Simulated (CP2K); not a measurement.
# PM6 run of C2H6ClGaSi (SMILES C=C(Cl)[SiH2][GaH2])

Aim: the energy change on altering one bond length of C2H6ClGaSi at PM6, from 2 runs. 

The results are computed with CP2K 2026.2.

1 further run of the same task is left out (set aside as unsound or not needed).

## Step 1: Starting point

C2H6ClGaSi has 11 atoms, charge 0, and is taken as a singlet. As SMILES, `C=C(Cl)[SiH2][GaH2]`. The shape comes from GFN2-xTB, which is rough for such elements, and wasn't checked as a minimum. This is one conformer, not always the lowest.

Bond lengths: C1–C2 1.323 Å, C2–Cl3 1.734 Å, C2–Si4 1.908 Å, Si4–Ga5 2.421 Å, C1–H6 1.078 Å, C1–H7 1.086 Å, Si4–H8 1.479 Å, Si4–H9 1.479 Å, Ga5–H10 1.616 Å, Ga5–H11 1.615 Å. Some angles: C1–C2–Cl3 119.9°, C1–C2–Si4 124.2°, Cl3–C2–Si4 115.8°, C2–Si4–Ga5 104.6°, C2–C1–H6 123.4°, C2–C1–H7 119.7°, C2–Si4–H8 106.5°, C2–Si4–H9 106.2°, Ga5–Si4–H8 116.7°, Ga5–Si4–H9 115.1°.

## Step 2: Energy and forces at PM6

calc.inp reads:

```
&GLOBAL
  PROJECT_NAME calc
  RUN_TYPE ENERGY_FORCE
  PRINT_LEVEL MEDIUM
&END GLOBAL
&FORCE_EVAL
  METHOD Quickstep
  &DFT
    CHARGE 0
    MULTIPLICITY 1
    &QS
      METHOD PM6
      EPS_DEFAULT 1.0E-10
      &SE
        &COULOMB
          CUTOFF [angstrom] 50
          RC_RANGE [angstrom] 0
        &END COULOMB
        &EXCHANGE
          CUTOFF [angstrom] 50
          RC_RANGE [angstrom] 0
        &END EXCHANGE
      &END SE
    &END QS
    &POISSON
      PERIODIC NONE
      POISSON_SOLVER ANALYTIC
    &END POISSON
    &SCF
      SCF_GUESS ATOMIC
      EPS_SCF 1.0E-06
      MAX_SCF 150
      ADDED_MOS 2
      &DIAGONALIZATION
        ALGORITHM STANDARD
      &END DIAGONALIZATION
      &MIXING
        METHOD DIRECT_P_MIXING
        ALPHA 0.4
      &END MIXING
    &END SCF
    &PRINT
      &MOMENTS
        PERIODIC F
        REFERENCE COM
        MAX_MOMENT 1
      &END MOMENTS
      &MO ON
        ENERGIES T
        OCCUPATION_NUMBERS T
        NDIGITS 6
        &EACH
          QS_SCF 0
        &END EACH
        ADD_LAST NUMERIC
      &END MO
      &HIRSHFELD OFF
      &END HIRSHFELD
    &END PRINT
  &END DFT
  &SUBSYS
    &CELL
      ABC [angstrom] 11.9 13.1 12.2
      PERIODIC NONE
    &END CELL
    &COORD
      C      4.554790     8.204570     6.244100
      C      5.471550     7.877280     5.347590
      Cl     5.791640     8.935080     4.011500
      Si     6.505750     6.274620     5.405200
      Ga     5.717930     5.110620     7.376000
      H      3.978470     9.114870     6.199480
      H      4.351620     7.534520     7.074510
      H      6.302410     5.595470     4.107540
      H      7.921530     6.700050     5.451680
      H      6.545250     3.985130     8.188500
      H      4.298130     5.245470     8.133570
    &END COORD
  &END SUBSYS
  &PRINT
    &FORCES ON
    &END FORCES
  &END PRINT
&END FORCE_EVAL
```

The run is started by

```
$ OMP_NUM_THREADS=1 cp2k.psmp -i calc.inp > calc.out 2>&1
```

What it wrote, shortened:

```text
CP2K| version string:                                       CP2K version 2026.2
[...]
 GLOBAL| Method name                                                        CP2K
[...]
 GLOBAL| Run type                                                   ENERGY_FORCE
[...]
                             - Atoms:                                         11
[...]
                             - Spherical basis functions:                     36
[...]
 Number of electrons:                                                         28
[...]
     1 P_Mix/Diag. 0.40E+00    0.0     0.74001276       -20.1514891644 -2.02E+01
[...]
    17 DIIS/Diag.  0.12E-06    0.0     0.00000042       -26.2401501779 -8.24E-12
  *** SCF run converged in    17 steps ***
  Core-core repulsion energy [eV]:                           1622.51802816085387
  Core Hamiltonian energy [eV]:                             -1099.68551669885824
  Two-electron integral energy [eV]:                        -2473.72662081237286
  Electronic energy [eV]:                                   -2336.54882710504489
  Total energy [eV]:                                         -714.03079894419079
  Atomic reference energy [eV]:                               713.57966251407845
  Heat of formation [kcal/mol]:                               -10.40345404958165
[...]
 SE_DIPOLE| Moment [Debye]          0.04717578       1.29193428      -1.16189747
 SE_DIPOLE| Derivative [a.u.]       0.00000000       0.00000000       0.00000000
 ENERGY| Total FORCE_EVAL ( QS ) energy [hartree]            -26.240150177888232
 FORCES| Atomic forces [hartree/bohr]
 FORCES|   Atom     x               y               z               |f|
 FORCES|      1 -1.30396331E-03 -4.94020585E-05  1.84731355E-03   2.26170914E-03
 FORCES|      2  1.16222583E-02 -1.52796035E-02 -2.19218095E-03   1.93222366E-02
 FORCES|      3  1.52946113E-03  3.49998272E-03 -4.69556490E-03   6.05288858E-03
 FORCES|      4 -2.93821169E-02 -1.69769197E-02  5.35646220E-02   6.34089372E-02
 FORCES|      5  1.24514490E-02 -9.40133065E-04 -1.81332352E-02   2.20167357E-02
 FORCES|      6 -3.04802029E-03  1.35873381E-03  2.73825771E-03   4.31678591E-03
 FORCES|      7 -8.38258089E-03  8.46731623E-03  3.85968698E-03   1.25243878E-02
 FORCES|      8 -2.08227400E-03 -5.37369120E-03  4.20648335E-04   5.77835333E-03
 FORCES|      9  2.63004240E-03 -1.20327883E-03  3.29460714E-03   4.38399808E-03
 FORCES|     10 -1.48666483E-02  2.57868042E-02 -2.03403703E-02   3.60514516E-02
 FORCES|     11  3.08323929E-02  7.10191451E-04 -2.03637843E-02   3.69570634E-02
 FORCES| Sum     8.32667268E-17 -8.32667268E-16 -3.81639165E-16
 FORCES| Total atomic force                                       9.19737234E-16
[...]
```

Wall time 0.86 s (1 thread of Intel Xeon 6975P-C (Granite Rapids), shared host); peak memory 0.18 GiB.

## Step 3: The distorted shape, same level

molecule.inp reads:

```
&FORCE_EVAL
  METHOD Quickstep
  &DFT
    &QS
      METHOD PM6
      EPS_DEFAULT 1.0E-10
      &SE
        &COULOMB
          CUTOFF [angstrom] 50
          RC_RANGE [angstrom] 0
        &END COULOMB
        &EXCHANGE
          CUTOFF [angstrom] 50
          RC_RANGE [angstrom] 0
        &END EXCHANGE
      &END SE
    &END QS
    &POISSON
      PERIODIC NONE
      POISSON_SOLVER ANALYTIC
    &END POISSON
    &SCF
      SCF_GUESS ATOMIC
      EPS_SCF 1.0E-06
      MAX_SCF 150
      ADDED_MOS 2
      &DIAGONALIZATION
        ALGORITHM STANDARD
      &END DIAGONALIZATION
      &MIXING
        METHOD DIRECT_P_MIXING
        ALPHA 0.4
      &END MIXING
    &END SCF
    &PRINT
      &MOMENTS
        PERIODIC F
        REFERENCE COM
        MAX_MOMENT 1
      &END MOMENTS
      &MO ON
        ENERGIES T
        OCCUPATION_NUMBERS T
        NDIGITS 6
        &EACH
          QS_SCF 0
        &END EACH
        ADD_LAST NUMERIC
      &END MO
      &HIRSHFELD OFF
      &END HIRSHFELD
    &END PRINT
  &END DFT
  &SUBSYS
    &CELL
      ABC 11.9 13.1 12.5
      PERIODIC NONE
    &END CELL
    &COORD
      C      4.554790     8.204570     6.573159
      C      5.471550     7.877280     5.676649
      Cl     5.791640     8.935080     4.340559
      Si     6.505750     6.274620     5.734259
      Ga     5.717930     5.110620     7.705059
      H      3.978470     9.114870     6.528539
      H      4.351620     7.534520     7.403569
      H      6.231245     5.357780     3.982441
      H      7.921530     6.700050     5.780739
      H      6.545250     3.985130     8.517559
      H      4.298130     5.245470     8.462629
    &END COORD
  &END SUBSYS
  &PRINT
    &FORCES ON
    &END FORCES
  &END PRINT
&END FORCE_EVAL

&GLOBAL
  PROJECT molecule
  RUN_TYPE ENERGY_FORCE
  PRINT_LEVEL MEDIUM
&END GLOBAL
```

The run is started by

```
$ OMP_NUM_THREADS=1 cp2k.psmp -i molecule.inp > molecule.out 2>&1
```

What it wrote, shortened:

```text
CP2K| version string:                                       CP2K version 2026.2
[...]
 GLOBAL| Method name                                                        CP2K
[...]
 GLOBAL| Run type                                                   ENERGY_FORCE
[...]
                             - Atoms:                                         11
[...]
                             - Spherical basis functions:                     36
[...]
 Number of electrons:                                                         28
[...]
     1 P_Mix/Diag. 0.40E+00    0.0     0.74231484       -20.2325033335 -2.02E+01
[...]
    17 DIIS/Diag.  0.10E-06    0.0     0.00000038       -26.1891671147 -3.39E-12
  *** SCF run converged in    17 steps ***
  Core-core repulsion energy [eV]:                           1609.03190985974311
  Core Hamiltonian energy [eV]:                             -1096.81173541878161
  Two-electron integral energy [eV]:                        -2449.72730736725089
  Electronic energy [eV]:                                   -2321.67538910240728
  Total energy [eV]:                                         -712.64347924266406
  Atomic reference energy [eV]:                               713.57966251407845
  Heat of formation [kcal/mol]:                                21.58890082036012
[...]
 SE_DIPOLE| Moment [Debye]          0.10172890       1.45862720      -0.90650408
 SE_DIPOLE| Derivative [a.u.]       0.00000000       0.00000000       0.00000000
 ENERGY| Total FORCE_EVAL ( QS ) energy [hartree]            -26.189167114739270
[...]
```

Run time: 0.86 s. Hardware: 1 thread of Intel Xeon 6975P-C (Granite Rapids), shared host; peak memory 0.19 GiB.

## Step 4: What came out

At PM6:

| quantity | value |
| --- | --- |
| first shape: total energy | -26.24015 Eh |
| first shape: dipole moment | 1.74 D |
| first shape: HOMO energy | -9.92 eV |
| first shape: LUMO energy | -1.19 eV |
| first shape: HOMO–LUMO gap | 8.72 eV |
| first shape: heat of formation at this unrelaxed shape | -10.4 kcal/mol |
| first shape: largest force on an atom | 3.261 eV/Å |
| distorted shape: total energy | -26.18917 Eh |
| distorted shape: dipole moment | 1.72 D |
| distorted shape: HOMO energy | -9.85 eV |
| distorted shape: LUMO energy | -1.19 eV |
| distorted shape: HOMO–LUMO gap | 8.67 eV |
| distorted shape: heat of formation at this unrelaxed shape | 21.6 kcal/mol |
| distorted shape: largest force on an atom | 4.138 eV/Å |
| energy change with the Si4–H8 bond stretched from 1.479 to 1.996 Å | 1.387 eV |

In words: With the Si4–H8 bond stretched from 1.479 to 1.996 Å the energy rises by 1.39 eV (134 kJ/mol). The first shape isn't relaxed at this level, so the change isn't measured from a minimum. The largest force (first shape) is 3.26 eV/Å: the shape isn't a stationary point for this species at this level.
